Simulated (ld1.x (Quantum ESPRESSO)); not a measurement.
# An ultrasoft potential for Cm, from input to tests

Do these settings give a usable potential? It is generated, then checked for transferability, scattering, ghosts and hardness.

Method: ld1.x (Quantum ESPRESSO) 7.5, PBEsol, scalar-relativistic.

**1. The design**

Typed settings, in words:

```json
{"element": "curium (Cm, Z = 96)", "type": "ultrasoft", "frozen core": "[Xe] 4f14 5d10", "valence charge": "18", "reference configuration": "5f7 6s2 6p6 6d1 7s2 7p0", "partial waves": "6s (bound): rcut 1.85, rcutus 2.35 bohr; 7s (bound): rcut 1.85, rcutus 2.35 bohr; 6p (bound): rcut 2.20, rcutus 2.35 bohr; 7p (bound, empty): rcut 2.20, rcutus 2.35 bohr; 6d (bound): rcut 2.75, rcutus 3.45 bohr; 6d channel at 1.35 Ry: rcut 2.75, rcutus 3.45 bohr; 5f (bound): rcut 1.30, rcutus 1.75 bohr; 5f channel at 0.6 Ry: rcut 1.30, rcutus 1.75 bohr", "local potential": "all-electron potential smoothed inside 3.40 bohr (lloc = -2)", "core correction": "a·sin(br)/r model core inside 1.50 bohr", "augmentation charge": "built from norm-conserving waves at rcut, not smoothed further"}
```

The outer shells as boxes (Hund's rule for the drawing; the calculation is spin-unpolarised):

```
[Xe] core
4f [↑↓][↑↓][↑↓][↑↓][↑↓][↑↓][↑↓]
5d [↑↓][↑↓][↑↓][↑↓][↑↓]
5f [↑ ][↑ ][↑ ][↑ ][↑ ][↑ ][↑ ]
6s [↑↓]
6p [↑↓][↑↓][↑↓]
6d [↑ ][  ][  ][  ][  ]
7s [↑↓]
7p [  ][  ][  ]
```

An earlier all-electron run gives the scale for the radii.

All-electron outer shells of the reference configuration (PBEsol, scalar-relativistic, ld1.x):

```csv
shell,level (eV),outermost node (bohr),outermost maximum (bohr)
5p,-247.39,0.38,0.65
5d,-120.98,0.40,0.73
6s,-56.11,0.72,1.23
6p,-25.98,0.82,1.49
5f,-6.81,0.40,0.91
7s,-4.56,1.60,3.23
6d,-2.03,0.98,2.25
7p,-1.08,2.06,4.76
```

**2. The generation run**

Cm.in reads:

```
 &input
   title='Cm', zed=96., rel=1, dft='PBESOL', iswitch=3,
   config='[Rn] 5f7 6d1 7s2 7p0',
   nld=4, rlderiv=3.75, eminld=-6.0, emaxld=5.0, deld=0.02
 /
 &inputp
   pseudotype=3, tm=.true., lloc=-2, rcloc=3.40,
   nlcc=.true., rcore=1.50,
   file_pseudopw='Cm.UPF', file_wfcaegen='ae.wfc', file_wfcncgen='nc.wfc', file_beta='beta', file_chi='chi', file_wfcusgen='us.wfc'
 /
8
6S  1  0   2.00   0.00  1.85  2.35  0.0
7S  2  0   2.00   0.00  1.85  2.35  0.0
6P  2  1   6.00   0.00  2.20  2.35  0.0
7P  3  1   0.00   0.00  2.20  2.35  0.0
6D  3  2   1.00   0.00  2.75  3.45  0.0
6D  3  2   0.00   1.35  2.75  3.45  0.0
5F  4  3   7.00   0.00  1.30  1.75  0.0
5F  4  3   0.00   0.60  1.30  1.75  0.0
 &test
   configts(1)='5f7 6s2 6p6 6d1 7s2 7p0'
 /
```

The run is started by

```
ld1.x < Cm.in > Cm.out
```

What the program wrote to Cm.out (without the banner and most projector matrices):

```text
     Program LD1 v.7.5
     --------------------------- All-electron run ----------------------------

     Cm
     scalar relativistic calculation

     atomic number is 96.00
     dft =PBESOL   lsd =0 sic =0 latt =0  beta=0.20 tr2=1.0E-14
     Exchange-correlation= PBESOL
                           (   1   4  10   8   0   0   0)
     mesh =1295 r(mesh) = 100.54967 a.u. xmin = -7.00 dx = 0.01250
     1 Ry =  13.60569312 eV, c = 137.03599908

     n l     nl                  e(Ry)          e(Ha)          e(eV)
     1 0     1S 1( 2.00)     -9477.2735     -4738.6367   -128944.8743
     2 0     2S 1( 2.00)     -1801.6485      -900.8243    -24512.6771
     2 1     2P 1( 6.00)     -1471.5662      -735.7831    -20021.6783
     3 0     3S 1( 2.00)      -461.2860      -230.6430     -6276.1163
     3 1     3P 1( 6.00)      -370.6799      -185.3400     -5043.3570
     4 0     4S 1( 2.00)      -120.6383       -60.3191     -1641.3671
     4 1     4P 1( 6.00)       -91.1219       -45.5609     -1239.7766
     3 2     3D 1(10.00)      -297.6496      -148.8248     -4049.7289
     5 0     5S 1( 2.00)       -27.5107       -13.7554      -374.3027
     5 1     5P 1( 6.00)       -18.1828        -9.0914      -247.3902
     4 2     4D 1(10.00)       -63.3572       -31.6786      -862.0183
     6 0     6S 1( 2.00)        -4.1240        -2.0620       -56.1099
     5 2     5D 1(10.00)        -8.8917        -4.4459      -120.9781
     4 3     4F 1(14.00)       -34.5700       -17.2850      -470.3491
     6 1     6P 1( 6.00)        -1.9092        -0.9546       -25.9759
     5 3     5F 1( 7.00)        -0.5004        -0.2502        -6.8079
     6 2     6D 1( 1.00)        -0.1493        -0.0747        -2.0316
     7 0     7S 1( 2.00)        -0.3350        -0.1675        -4.5577
     7 1     7P 1( 0.00)        -0.0795        -0.0398        -1.0823

     final scf error:  4.9E-15 reached in  29 iterations

     Etot =  -62436.475993 Ry,  -31218.237997 Ha, -849491.532048 eV

     Ekin =   75004.784874 Ry,   37502.392437 Ha, 1020492.085748 eV
     Encl = -159498.753441 Ry,  -79749.376721 Ha,-2170091.092825 eV
     Eh   =   23062.797277 Ry,   11531.398639 Ha,  313785.342313 eV
     Exc  =   -1005.304703 Ry,    -502.652352 Ha,  -13677.867284 eV

     normalization and overlap integrals

     s(1S/1S) =  1.000000  <r> =   0.0128  <r2> =    0.0002  r(max) =   0.0075
     s(2S/2S) =  1.000000  <r> =   0.0536  <r2> =    0.0034  r(max) =   0.0450
     s(2P/2P) =  1.000000  <r> =   0.0507  <r2> =    0.0031  r(max) =   0.0392
     s(3S/3S) =  1.000000  <r> =   0.1386  <r2> =    0.0220  r(max) =   0.1285
     s(3P/3P) =  1.000000  <r> =   0.1439  <r2> =    0.0241  r(max) =   0.1318
     s(4S/4S) =  1.000000  <r> =   0.2987  <r2> =    0.1006  r(max) =   0.2860
     s(4P/4P) =  1.000000  <r> =   0.3239  <r2> =    0.1190  r(max) =   0.3082
     s(3D/3D) =  1.000000  <r> =   0.1312  <r2> =    0.0201  r(max) =   0.1079
     s(5S/5S) =  1.000000  <r> =   0.6126  <r2> =    0.4194  r(max) =   0.5831
     s(5P/5P) =  1.000000  <r> =   0.6923  <r2> =    0.5377  r(max) =   0.6526
     s(4D/4D) =  1.000000  <r> =   0.3352  <r2> =    0.1291  r(max) =   0.3082
     s(6S/6S) =  1.000000  <r> =   1.3429  <r2> =    2.0150  r(max) =   1.2345
     s(5D/5D) =  1.000000  <r> =   0.8044  <r2> =    0.7346  r(max) =   0.7303
     s(4F/4F) =  1.000000  <r> =   0.3275  <r2> =    0.1250  r(max) =   0.2653
     s(6P/6P) =  1.000000  <r> =   1.6820  <r2> =    3.1907  r(max) =   1.4891
     s(5F/5F) =  1.000000  <r> =   1.2311  <r2> =    1.8773  r(max) =   0.9145
     s(6D/6D) =  1.000000  <r> =   3.1857  <r2> =   12.4097  r(max) =   2.2494
     s(7S/7S) =  1.000000  <r> =   3.8077  <r2> =   16.4312  r(max) =   3.2322
     s(7P/7P) =  1.000000  <r> =   5.9176  <r2> =   40.5997  r(max) =   4.7619

     ------------------------ End of All-electron run ------------------------

     --------------------- Generating US pseudopotential ---------------------

      Generating local potential from pseudized AE potential:
      Matching radius rcloc =   3.4000
      Enforcing V''(0)=0 (lloc=-2)

      Local pseudo, rcloc= 3.441 Estimated cut-off energy=     2.72 Ry

      Computing core charge for nlcc:

       r > 1.51 : true rho core
       r < 1.51 : rho core = a sin(br)/r    a=   2.23  b=   1.88

      Integrated core pseudo-charge :   2.09

      Wfc   6S  rcut= 1.842  Using Troullier-Martins method
      Wfc-us  6S rcutus= 2.365  Estimated cut-off energy=    10.24 Ry

      Wfc   7S  rcut= 1.842  Using Troullier-Martins method
      Wfc-us  7S rcutus= 2.365  Estimated cut-off energy=    20.70 Ry

      Wfc   6P  rcut= 2.194  Using Troullier-Martins method
      Wfc-us  6P rcutus= 2.365  Estimated cut-off energy=    15.05 Ry

      Wfc   7P  rcut= 2.194  Using Troullier-Martins method
      Wfc-us  7P rcutus= 2.365  Estimated cut-off energy=    26.39 Ry

      Wfc   6D  rcut= 2.747  Using Troullier-Martins method
      Wfc-us  6D rcutus= 3.441  Estimated cut-off energy=     9.70 Ry

      Wfc   6D  rcut= 2.747  Using Troullier-Martins method
      Wfc-us  6D rcutus= 3.441  Estimated cut-off energy=    18.36 Ry

      Wfc   5F  rcut= 1.298  Using Troullier-Martins method
      Wfc-us  5F rcutus= 1.752  Estimated cut-off energy=    52.08 Ry

      Wfc   5F  rcut= 1.298  Using Troullier-Martins method
      Wfc-us  5F rcutus= 1.752  Estimated cut-off energy=    72.46 Ry

     ------------------- End of pseudopotential generation -------------------

     [... the all-electron block is printed once more ...]


     Computing logarithmic derivative in   3.73191

       Warning: n=4, l=3 expected 0 nodes, found 1
       Setting wfc to zero for this iteration
       (This warning will only be printed once per wavefunction)

       Warning: n=1, l=0 expected 0 nodes, found 1
       Setting wfc to zero for this iteration
       (This warning will only be printed once per wavefunction)

       Warning: n=2, l=1 expected 0 nodes, found 1
       Setting wfc to zero for this iteration
       (This warning will only be printed once per wavefunction)

     Computing logarithmic derivative in   3.73191
     Computing the partial wave expansion
     R is outside the sphere for l=    0 j= 0.00
     R is outside the sphere for l=    0 j= 0.00
     R is outside the sphere for l=    1 j= 0.00
     R is outside the sphere for l=    1 j= 0.00
     R is outside the sphere for l=    2 j= 0.00
     R is outside the sphere for l=    2 j= 0.00
     R is outside the sphere for l=    3 j= 0.00
     R is outside the sphere for l=    3 j= 0.00

     ---------------------- Testing the pseudopotential ----------------------

     Cm
     scalar relativistic calculation

     atomic number is 96.00   valence charge is 18.00
     dft =PBESOL   lsd =0 sic =0 latt =0  beta=0.20 tr2=1.0E-14
     mesh =1295 r(mesh) = 100.54967 xmin = -7.00 dx = 0.01250

     n l     nl             e AE (Ry)        e PS (Ry)    De AE-PS (Ry)
     4 3     5F   1( 7.00)       -0.50037       -0.62706        0.12669  !
     1 0     6S   1( 2.00)       -4.12400       -4.24283        0.11883  !
     2 1     6P   1( 6.00)       -1.90919       -2.01740        0.10821  !
     3 2     6D   1( 1.00)       -0.14932       -0.22126        0.07194  !
     2 0     7S   1( 2.00)       -0.33498       -0.28023       -0.05475  !
     3 1     7P   1( 0.00)       -0.07955       -0.08476        0.00521  !

     eps = 9.9E-15  iter = 58

     Etot =  -62436.475993 Ry,  -31218.237997 Ha, -849491.532048 eV
     Etotps =  -194.142503 Ry,     -97.071252 Ha,   -2641.443323 eV

     Ekin =      58.871626 Ry,      29.435813 Ha,     800.989275 eV
     Encl =    -343.469930 Ry,    -171.734965 Ha,   -4673.146471 eV
     Ehrt =     171.486438 Ry,      85.743219 Ha,    2333.191850 eV
     Ecxc =     -23.463677 Ry,     -11.731838 Ha,    -319.239583 eV
     (Ecc =      -1.870346 Ry,      -0.935173 Ha,     -25.447359 eV)
     Epseu=     -57.566960 Ry,     -28.783480 Ha,    -783.238394 eV

     ---------------------- End of pseudopotential test ----------------------
```

Wall time 6.5 s (1 thread of Neoverse-V1, shared host). (Generation and the later configuration tests together.)

Partial waves on a coarse radial grid (AE all-electron, PS pseudo):

| r (bohr) | 6d AE | 6d PS |
| --- | --- | --- |
| 0.173 | 0.0688 | 0.0009 |
| 0.345 | 0.0725 | 0.0067 |
| 0.518 | -0.1986 | 0.0220 |
| 0.690 | -0.2468 | 0.0493 |
| 0.862 | -0.1213 | 0.0900 |
| 1.035 | 0.0598 | 0.1436 |
| 1.208 | 0.2296 | 0.2074 |
| 1.380 | 0.3645 | 0.2767 |
| 1.553 | 0.4629 | 0.3476 |
| 1.725 | 0.5284 | 0.4140 |
| 1.898 | 0.5684 | 0.4720 |
| 2.070 | 0.5886 | 0.5175 |
| 2.242 | 0.5947 | 0.5487 |
| 2.415 | 0.5907 | 0.5655 |
| 2.588 | 0.5798 | 0.5687 |
| 2.760 | 0.5643 | 0.5610 |
| 2.932 | 0.5458 | 0.5457 |
| 3.105 | 0.5253 | 0.5257 |
| 3.278 | 0.5036 | 0.5037 |
| 3.450 | 0.4815 | 0.4815 |
| 3.623 | 0.4591 | 0.4591 |
| 3.795 | 0.4368 | 0.4368 |
| 3.968 | 0.4146 | 0.4146 |
| 4.140 | 0.3929 | 0.3929 |
| 4.312 | 0.3717 | 0.3717 |
| 4.485 | 0.3510 | 0.3510 |

[end of part 1 of 2]
